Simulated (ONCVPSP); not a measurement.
# Pseudopotential generation for nickel: ONCV, PBE

Aim: build the potential from the settings below, then test how well it stands in for the atom: other configurations, scattering, ghost states and the plane-wave cutoff that it needs.

The numbers are computed with ONCVPSP 4.0.1.1 (patched build) (PBE, scalar-relativistic, spin-unpolarised reference atom).

**1. The atom and the settings**

The settings as typed:

```json
{
  "element": "nickel (Ni, Z = 28)",
  "type": "optimised norm-conserving Vanderbilt (ONCV)",
  "frozen core": "[Ne]",
  "valence charge": "18",
  "reference configuration": "3s2 3p6 3d8 4s2",
  "partial waves": "3s+4s: rc 1.15 bohr, ncon 3, nbas 7, qcut 12.2 1/bohr, 2 projectors; 3p: rc 0.70 bohr, ncon 3, nbas 7, qcut 10.8 1/bohr, 3 projectors, debl 2 Ha; 3d: rc 0.90 bohr, ncon 4, nbas 9, qcut 15.4 1/bohr, 2 projectors, debl 2.2 Ha",
  "local potential": "polynomial inside 0.60 bohr (lpopt 5, dvloc0 4 Ha)",
  "core correction": "Teter function, fcfact 5.75, rcfact 1.45"
}
```

The outer shells as boxes (Hund's rule for the drawing; the calculation is spin-unpolarised):

```
[Ne] core
3s [↑↓]
3p [↑↓][↑↓][↑↓]
3d [↑↓][↑↓][↑↓][↑ ][↑ ]
4s [↑↓]
```

**2. Generation**

File Ni.dat:

```
# ATOM AND REFERENCE CONFIGURATION
# atsym  z   nc   nv     iexc    psfile
  Ni 28.00    3    4        4      upf
#
#   n    l    f
    1    0    2.00
    2    0    2.00
    2    1    6.00
    3    0    2.00
    3    1    6.00
    3    2    8.00
    4    0    2.00
#
# PSEUDOPOTENTIAL AND OPTIMIZATION
# lmax
    2
#
#   l,   rc,      ep,       ncon, nbas, qcut
    0    1.15    0.00    3    7   12.20
    1    0.70    0.00    3    7   10.80
    2    0.90    0.00    4    9   15.40
#
# LOCAL POTENTIAL
# lloc, lpopt,  rc(5),   dvloc0
    4    5    0.60    4.00
#
# VANDERBILT-KLEINMAN-BYLANDER PROJECTORs
# l, nproj, debl
    0    2    1.70
    1    3    2.00
    2    2    2.20
#
# MODEL CORE CHARGE
# icmod, fcfact, rcfact
    3    5.75    1.45
#
# LOG DERIVATIVE ANALYSIS
# epsh1, epsh2, depsh
   -6.00    5.00    0.04
#
# OUTPUT GRID
# rlmax, drl
    6.00    0.01
#
# TEST CONFIGURATIONS
# ncnf
    4
# nvcnf
#   n    l    f
    4
    3    0    2.00
    3    1    6.00
    3    2    8.00
    4    0    1.00
#
    4
    3    0    2.00
    3    1    6.00
    3    2    8.00
    4    0    0.00
#
    4
    3    0    2.00
    3    1    6.00
    3    2    7.00
    4    0    0.00
#
    5
    3    0    2.00
    3    1    6.00
    3    2    8.00
    4    0    0.00
    4    1    1.00
#
```

The run is started by

```console
$ oncvpsp.x < Ni.dat > Ni.out
```

The output, Ni.out (without the consistency checks and plot data):

```text
ONCVPSP  (Optimized Norm-Conservinng Vanderbilt PSeudopotential)
scalar-relativistic version 4.0.1.1, modified

#   n    l    f        energy (Ha)
    1    0    2.00    -3.0179302E+02
    2    0    2.00    -3.6081658E+01
    2    1    6.00    -3.1041524E+01
    3    0    2.00    -4.0813551E+00
    3    1    6.00    -2.6234603E+00
    3    2    8.00    -3.2611809E-01
    4    0    2.00    -2.0737762E-01

Reference configufation results
  iterations    31
  all-electron total energy (Ha)   -1.52053716D+03

Begin loop to  construct optimized pseudo wave functions
and semi-local pseudopoentials for all angular momenta

Calculating optimized projector #   1

 for l=   0

    Fraction of norm inside rc  0.919945
    Optimizing pswf for qcut=  12.20 a_B^-1,  ecut=  74.45 Ha
    Residual kinetic energy error=  2.42D-07 Ha

    Energy error per electron        Cutoff
         Ha          eV             Ha
         0.01000     0.27211       36.67
         0.00100     0.02721       47.84
         0.00010     0.00272       56.74
         0.00001     0.00027       63.73

Calculating optimized projector #   2

 for l=   0

    Fraction of norm inside rc  0.031664
    Optimizing pswf for qcut=  12.20 a_B^-1,  ecut=  74.45 Ha
    Residual kinetic energy error=  4.10D-08 Ha

    Energy error per electron        Cutoff
         Ha          eV             Ha
         0.01000     0.27211       21.82
         0.00100     0.02721       38.83
         0.00010     0.00272       50.44
         0.00001     0.00027       59.29

WARNING wellstate: negative energy specified for n= 4 l=  1
WARNING scattering state with energy  0.25000000
WARNING will be used for the first projector

   Wellstate for l =  1  n =  4
     eigenvalue =   0.2500
     asymptotic potential =   0.7500
     half-point radius =  3.3033

   Wellstate for l =  1  n =  5
     eigenvalue =   2.2500
     asymptotic potential =   2.7500
     half-point radius =  2.7386

Calculating optimized projector #   1

 for l=   1

    Fraction of norm inside rc  0.451575
    Optimizing pswf for qcut=  10.83 a_B^-1,  ecut=  58.62 Ha
    Residual kinetic energy error=  1.48D-03 Ha

    Energy error per electron        Cutoff
         Ha          eV             Ha
         0.01000     0.27211       30.25
         0.00100     0.02721       69.50
         0.00010     0.00272      320.67

Calculating optimized projector #   2

 for l=   1

    Fraction of norm inside rc  0.033000
    Optimizing pswf for qcut=  10.83 a_B^-1,  ecut=  58.62 Ha
    Residual kinetic energy error=  1.62D-04 Ha

    Energy error per electron        Cutoff
         Ha          eV             Ha
         0.01000     0.27211       23.25
         0.00100     0.02721       32.33
         0.00010     0.00272       70.46
         0.00001     0.00027      432.95

Calculating optimized projector #   3

 for l=   1

    Fraction of norm inside rc  0.033585
    Optimizing pswf for qcut=  10.83 a_B^-1,  ecut=  58.62 Ha
    Residual kinetic energy error=  2.30D-04 Ha

    Energy error per electron        Cutoff
         Ha          eV             Ha
         0.01000     0.27211       25.20
         0.00100     0.02721       34.39
         0.00010     0.00272      106.37
         0.00001     0.00027      439.69

   Wellstate for l =  2  n =  5
     eigenvalue =   1.8739
     asymptotic potential =   2.3739
     half-point radius =  3.6770

Calculating optimized projector #   1

 for l=   2

    Fraction of norm inside rc  0.532988
    Optimizing pswf for qcut=  15.41 a_B^-1,  ecut= 118.72 Ha
    Residual kinetic energy error=  4.13D-05 Ha

    Energy error per electron        Cutoff
         Ha          eV             Ha
         0.01000     0.27211       84.50
         0.00100     0.02721       99.86
         0.00010     0.00272      113.05
         0.00001     0.00027      272.90

Calculating optimized projector #   2

 for l=   2

    Fraction of norm inside rc  0.052862
    Optimizing pswf for qcut=  15.41 a_B^-1,  ecut= 118.72 Ha
    Residual kinetic energy error=  1.58D-05 Ha

    Energy error per electron        Cutoff
         Ha          eV             Ha
         0.01000     0.27211       73.01
         0.00100     0.02721       93.26
         0.00010     0.00272      108.33
         0.00001     0.00027      123.83

Construct Vanderbilt / Kleinmman-Bylander projectors

B matrix Hermiticity error, ll=   0
   1   2    4.1973E-04

  Orthonormal projector coefficients  2.5257E+01  3.1687E+00

B matrix Hermiticity error, ll=   1
   1   2    3.6004E-04
   1   3   -6.6763E-04
   2   3    8.3451E-05

  Orthonormal projector coefficients -4.9669E+02  1.4487E+01  2.8411E+00

B matrix Hermiticity error, ll=   2
   1   2   -2.3218E-04

  Orthonormal projector coefficients -1.1295E+01 -3.3878E+00

Model core correction analysis
  based on d2Exc/dn_idn_j

d2excae - all-electron derivatives

   -4.366262D-02   -4.047965D-02   -2.932659D-02   -1.880464D-03
   -4.047985D-02   -3.883720D-02   -2.894607D-02   -2.235711D-03
   -2.932700D-02   -2.894630D-02   -2.657990D-02   -6.554948D-03
   -1.880311D-03   -2.235406D-03   -6.553522D-03   -3.205955D-02

d2excps - pseudofunction derivatives with no core correction

   -4.528986D-02   -4.134232D-02   -3.246281D-02   -2.067070D-03
   -4.134255D-02   -3.961634D-02   -3.191787D-02   -2.293491D-03
   -3.246335D-02   -3.191805D-02   -2.850037D-02   -6.708462D-03
   -2.066715D-03   -2.293184D-03   -6.707040D-03   -3.207362D-02

rms 2nd derivative error    1.693567E-03

rmatch, rhocmatch    0.3646   70.1988

Teter function model core charge with specified parameters

d2excps - pseudofunction derivatives with core correction

   -3.924660D-02   -3.811916D-02   -3.002603D-02   -1.658249D-03
   -3.811918D-02   -3.755419D-02   -3.011522D-02   -2.068041D-03
   -3.002625D-02   -3.011542D-02   -2.685148D-02   -6.544187D-03
   -1.658078D-03   -2.067730D-03   -6.542761D-03   -3.204698D-02

rms 2nd derivative error    1.504848E-03

Pseudoatom total energy -169.997092

Diagnostic tests using Vanderbilt-Kleinman-Bylander pseudopotentials
  1 or more projectors used as specified by nproj input data

   l    rcore       rmatch      e in        delta e   norm test  slope test

   0   1.1568373   1.1919613  -4.0813551   0.0000020   1.0002116   1.0002043
   0   1.1568373   1.1919613  -0.2073776   0.0000082   1.0000682   1.0000532

   1   0.7041090   0.7254872  -2.6234603   0.0001252   1.0001939   1.0005954
   1   0.7041090   0.7254872   0.2500000   0.0006487   1.0005492   1.0005492
   1   0.7041090   0.7254872   2.2500000   0.0006305   1.0006816   1.0006816

   2   0.9052219   0.9327064  -0.3261181   0.0000032   1.0001382   1.0001294
   2   0.9052219   0.9327064   1.8738819  -0.0000262   1.0003976   1.0003976

 Testing for bound ghosts
   n   l    E NL Schr. Eq   E Basis Diag.   E Cutoff

   1   0       -4.081353       -4.081337    141.75
   2   0       -0.207369        0.023419    141.75

       1                     -141.919104    607.92  WARNING - GHOST(-)
   2   1       -2.623335       -2.602137    607.92

   3   2       -0.326115       -0.291109    540.20

 Testing for highly-localized positive-energy ghosts
       l    <radius>/rc     E Basis Diag.   E Cutoff

       0        0.852358       17.117439    141.75  WARNING - GHOST(+)

Test configuration 0

   n   l     f        eae           eps        diff
   1   0  2.0000 -301.79302479
   2   0  2.0000  -36.08165790
   2   1  6.0000  -31.04152425
   3   0  2.0000   -4.08135507   -4.08135310    1.97D-06
   3   1  6.0000   -2.62346029   -2.62333506    1.25D-04
   3   2  8.0000   -0.32611809   -0.32611489    3.20D-06
   4   0  2.0000   -0.20737762   -0.20736943    8.19D-06

    Total energies and differences
      AE_ref= -1.52053716D+03  AE_tst= -1.52053716D+03  dif=  0.00D+00
      PS_ref= -1.69997092D+02  PS_tst= -1.69997092D+02  dif=  3.98D-13
      PSP excitation error= -3.98D-13

Test configuration 1

   n   l     f        eae           eps        diff
   1   0  2.0000 -302.12970706
   2   0  2.0000  -36.41105929
   2   1  6.0000  -31.37153017
   3   0  2.0000   -4.41610021   -4.41591917    1.81D-04
   3   1  6.0000   -2.95872329   -2.95845242    2.71D-04
   3   2  8.0000   -0.65871516   -0.65877939   -6.42D-05
   4   0  1.0000   -0.48450941   -0.48446834    4.11D-05

    Total energies and differences
      AE_ref= -1.52053716D+03  AE_tst= -1.52019455D+03  dif=  3.43D-01
      PS_ref= -1.69997092D+02  PS_tst= -1.69654467D+02  dif=  3.43D-01
      PSP excitation error= -1.38D-05

Test configuration 2

   n   l     f        eae           eps        diff
   1   0  2.0000 -302.52322818
   2   0  2.0000  -36.79354193
   2   1  6.0000  -31.75492161
   3   0  2.0000   -4.80484065   -4.80446153    3.79D-04
   3   1  6.0000   -3.34774717   -3.34728675    4.60D-04
   3   2  8.0000   -1.04241554   -1.04259467   -1.79D-04

    Total energies and differences
      AE_ref= -1.52053716D+03  AE_tst= -1.51955692D+03  dif=  9.80D-01
      PS_ref= -1.69997092D+02  PS_tst= -1.69016844D+02  dif=  9.80D-01
      PSP excitation error= -5.59D-06

Test configuration 3

   n   l     f        eae           eps        diff
   1   0  2.0000 -303.27509033
   2   0  2.0000  -37.56643301
   2   1  6.0000  -32.52586860
   3   0  2.0000   -5.53382286   -5.53488719   -1.06D-03
   3   1  6.0000   -4.06840434   -4.06863027   -2.26D-04
   3   2  7.0000   -1.72953876   -1.72947035    6.84D-05

    Total energies and differences
      AE_ref= -1.52053716D+03  AE_tst= -1.51818005D+03  dif=  2.36D+00
      PS_ref= -1.69997092D+02  PS_tst= -1.67639782D+02  dif=  2.36D+00
      PSP excitation error= -1.95D-04

Test configuration 4

   n   l     f        eae           eps        diff
   1   0  2.0000 -302.19076081
   2   0  2.0000  -36.46852295
   2   1  6.0000  -31.42914470
   3   0  2.0000   -4.47709616   -4.47692553    1.71D-04
   3   1  6.0000   -3.01975227   -3.01947401    2.78D-04
   3   2  8.0000   -0.71735470   -0.71748605   -1.31D-04
   4   1  1.0000   -0.30889214   -0.30885560    3.65D-05

    Total energies and differences
      AE_ref= -1.52053716D+03  AE_tst= -1.51998564D+03  dif=  5.52D-01
      PS_ref= -1.69997092D+02  PS_tst= -1.69445551D+02  dif=  5.52D-01
      PSP excitation error= -2.09D-05
```

Run time: 7.3 s. Hardware: 1 thread of Neoverse-N1, shared host.

The projector energies used in the p channel were -2.623, 0.250, 2.250 Ha; the program set a typed value aside.

All-electron and pseudo partial waves u(r) = r·R(r), from the program's wave files:

| r (bohr) | 3s AE | 3s PS |
| --- | --- | --- |
| 0.057 | 0.1644 | 0.1129 |
| 0.115 | -0.4874 | 0.2329 |
| 0.172 | -0.6906 | 0.3594 |
| 0.230 | -0.4883 | 0.4973 |
| 0.288 | -0.0902 | 0.6417 |
| 0.345 | 0.3309 | 0.7841 |
| 0.402 | 0.6970 | 0.9188 |
| 0.460 | 0.9795 | 1.0391 |
| 0.518 | 1.1655 | 1.1339 |
| 0.575 | 1.2652 | 1.1964 |
| 0.632 | 1.2991 | 1.2258 |
| 0.690 | 1.2825 | 1.2221 |
| 0.747 | 1.2314 | 1.1890 |
| 0.805 | 1.1566 | 1.1309 |
| 0.862 | 1.0702 | 1.0568 |
| 0.920 | 0.9763 | 0.9705 |
| 0.977 | 0.8831 | 0.8810 |
| 1.035 | 0.7907 | 0.7902 |
| 1.092 | 0.7047 | 0.7045 |
| 1.150 | 0.6232 | 0.6230 |
| 1.208 | 0.5485 | 0.5484 |
| 1.265 | 0.4819 | 0.4818 |
| 1.322 | 0.4221 | 0.4220 |
| 1.380 | 0.3677 | 0.3676 |
| 1.438 | 0.3195 | 0.3194 |
| 1.495 | 0.2777 | 0.2776 |

Densities times 4π (e/bohr³); a dash where the program caps the true core:

| r (bohr) | pseudo valence | true core | model core |
| --- | --- | --- | --- |
| 0.057 | 9.595 | – | 389 |
| 0.172 | 23.52 | – | 287.8 |
| 0.288 | 51.7 | 241.2 | 153.4 |
| 0.402 | 71.51 | 37.79 | 57.52 |
| 0.518 | 67.81 | 5.166 | 13.25 |
| 0.632 | 51.11 | 0.7047 | 1.553 |
| 0.747 | 33.49 | 0.0939 | 0.02994 |
| 0.862 | 20.83 | 0.0124 | 0.008031 |
| 0.977 | 12.69 | 0.001662 | 0.002154 |
| 1.092 | 7.719 | 0.0002243 | 0.0001395 |
| 1.208 | 4.762 | 3e-05 | 0.0002651 |
| 1.322 | 3.054 | 4.216e-06 | 8.16e-07 |
| 1.438 | 2.019 | 5.633e-07 | 3.951e-05 |

**3. Transferability, from the output's test configurations**

The tests as a table, with energies relative to 3s2 3p6 3d8 4s2.

```tsv
valence configuration	charge	ΔE all-electron (eV)	error AE − PS (meV)
3s2 3p6 3d8 4s1	+1	9.323	-0.4
3s2 3p6 3d8 4s0	+2	26.674	-0.2
3s2 3p6 3d7 4s0	+3	64.140	-5.3
3s2 3p6 3d8 4s0 4p1	+1	15.008	-0.6
```

**4. Does it scatter like the atom?**

Taken from the files of the generation run. The phase is arctan(r·R′/R) of the radial function R, unwrapped, with energies in Ha. A pole is an energy at which the radial function vanishes at the test radius. The pseudo phase is shifted by a multiple of π to meet the all-electron one at the reference energy. Levels narrower than the energy grid can be missing from the poles. The last column is the largest difference on the grid between −0.5 and +0.5 Ha.

| channel | radius (bohr) | reference (Ha) | poles AE | poles PS | window around the reference with phases within 0.05 rad (Ha) | largest difference near zero (rad) |
| --- | --- | --- | --- | --- | --- | --- |
| s | 1.17 | -0.21 | -3.05 | -3.05 | the whole range | 0.000 |
| p | 0.71 | -2.62 | none | none | the whole range | 0.000 |
| d | 0.92 | -0.33 | 2.92 | 2.92 | the whole range | 0.000 |

Phases (rad) along the scan:

| E (Ha) | p AE | p PS | d AE | d PS |
| --- | --- | --- | --- | --- |
| -5.96 | -0.098 | -0.098 | 1.047 | 1.047 |
| -5.40 | -0.270 | -0.270 | 0.996 | 0.996 |
| -4.84 | -0.437 | -0.437 | 0.930 | 0.930 |
| -4.28 | -0.589 | -0.589 | 0.843 | 0.843 |
| -3.72 | -0.723 | -0.723 | 0.722 | 0.722 |
| -3.16 | -0.839 | -0.839 | 0.550 | 0.550 |
| -2.60 | -0.937 | -0.937 | 0.302 | 0.302 |
| -2.04 | -1.020 | -1.020 | -0.035 | -0.035 |
| -1.48 | -1.091 | -1.091 | -0.417 | -0.417 |
| -0.92 | -1.151 | -1.151 | -0.753 | -0.753 |
| -0.36 | -1.203 | -1.202 | -1.002 | -1.002 |
| 0.20 | -1.247 | -1.247 | -1.176 | -1.176 |
| 0.76 | -1.286 | -1.286 | -1.300 | -1.300 |
| 1.32 | -1.321 | -1.321 | -1.393 | -1.393 |
| 1.88 | -1.352 | -1.352 | -1.466 | -1.466 |
| 2.44 | -1.379 | -1.379 | -1.526 | -1.526 |
| 3.00 | -1.404 | -1.404 | -1.577 | -1.577 |
| 3.56 | -1.427 | -1.427 | -1.624 | -1.624 |
| 4.12 | -1.447 | -1.447 | -1.668 | -1.668 |
| 4.68 | -1.466 | -1.466 | -1.711 | -1.711 |

**5. Convergence and ghost test**

Read off the output, the cutoffs (Ha) at which the residual kinetic energy of the hardest occupied pseudo-wave falls to 1 and 0.1 mHa per electron: 100 Ha and 321 Ha.

The program's own ghost test: GHOST(-) flagged for p at -3861.8 eV; GHOST(+) flagged for s at 465.8 eV.

Cutoff (Ha) at which the first wave of each channel reaches a given error (Ha per electron):

| error | s | p | d |
| --- | --- | --- | --- |
| 1.0e-02 | 36.7 | 30.3 | 84.5 |
| 3.2e-03 | 42.4 | 35.8 | 93.0 |
| 1.0e-03 | 47.8 | 69.5 | 99.9 |
| 3.2e-04 | 52.5 | 210.9 | 106.8 |
| 1.0e-04 | 56.7 | 320.7 | 113.0 |
| 3.2e-05 | 60.5 | 436.0 | 126.6 |

**6. What came out**

| quantity | value |
| --- | --- |
| cutoffs for 1 and 0.1 mHa per electron, occupied waves | 100 Ha and 321 Ha |
| bound ghosts | p at -3861.82 eV |
| GHOST(+) flags | s at 466 eV |
| largest test error (AE − PS) | -5.3 meV, for 3s2 3p6 3d7 4s0 |
| largest phase difference near zero energy, channels read | 0.000 rad |
| rms error of d²Exc/dn², without and with the model core | 1.69 and 1.50 mHa |
| projector energies reset by the program | p: -2.623, 0.250, 2.250 Ha |

In words: A bound ghost (p) makes it unfit for use: electrons can fall into a state that the atom doesn't have. By total energies transferability is good: the largest error is 5.3 meV on 64.1 eV, for 3s2 3p6 3d7 4s0. Atomic tests can pass in spite of a ghost, since they solve only for the levels asked. The potential is very hard: the looser tolerance needs 100 Ha. The tighter tolerance needs 321 Ha, and converged work needs a cutoff nearer that. At the looser tolerance the 3d wave is the slowest; 3p needs 70 Ha. Near zero energy the phases of the channels with partial waves agree within 0.001 rad. The program also flags highly localised states, GHOST(+) (s). All of this concerns the isolated atom, not yet a solid.
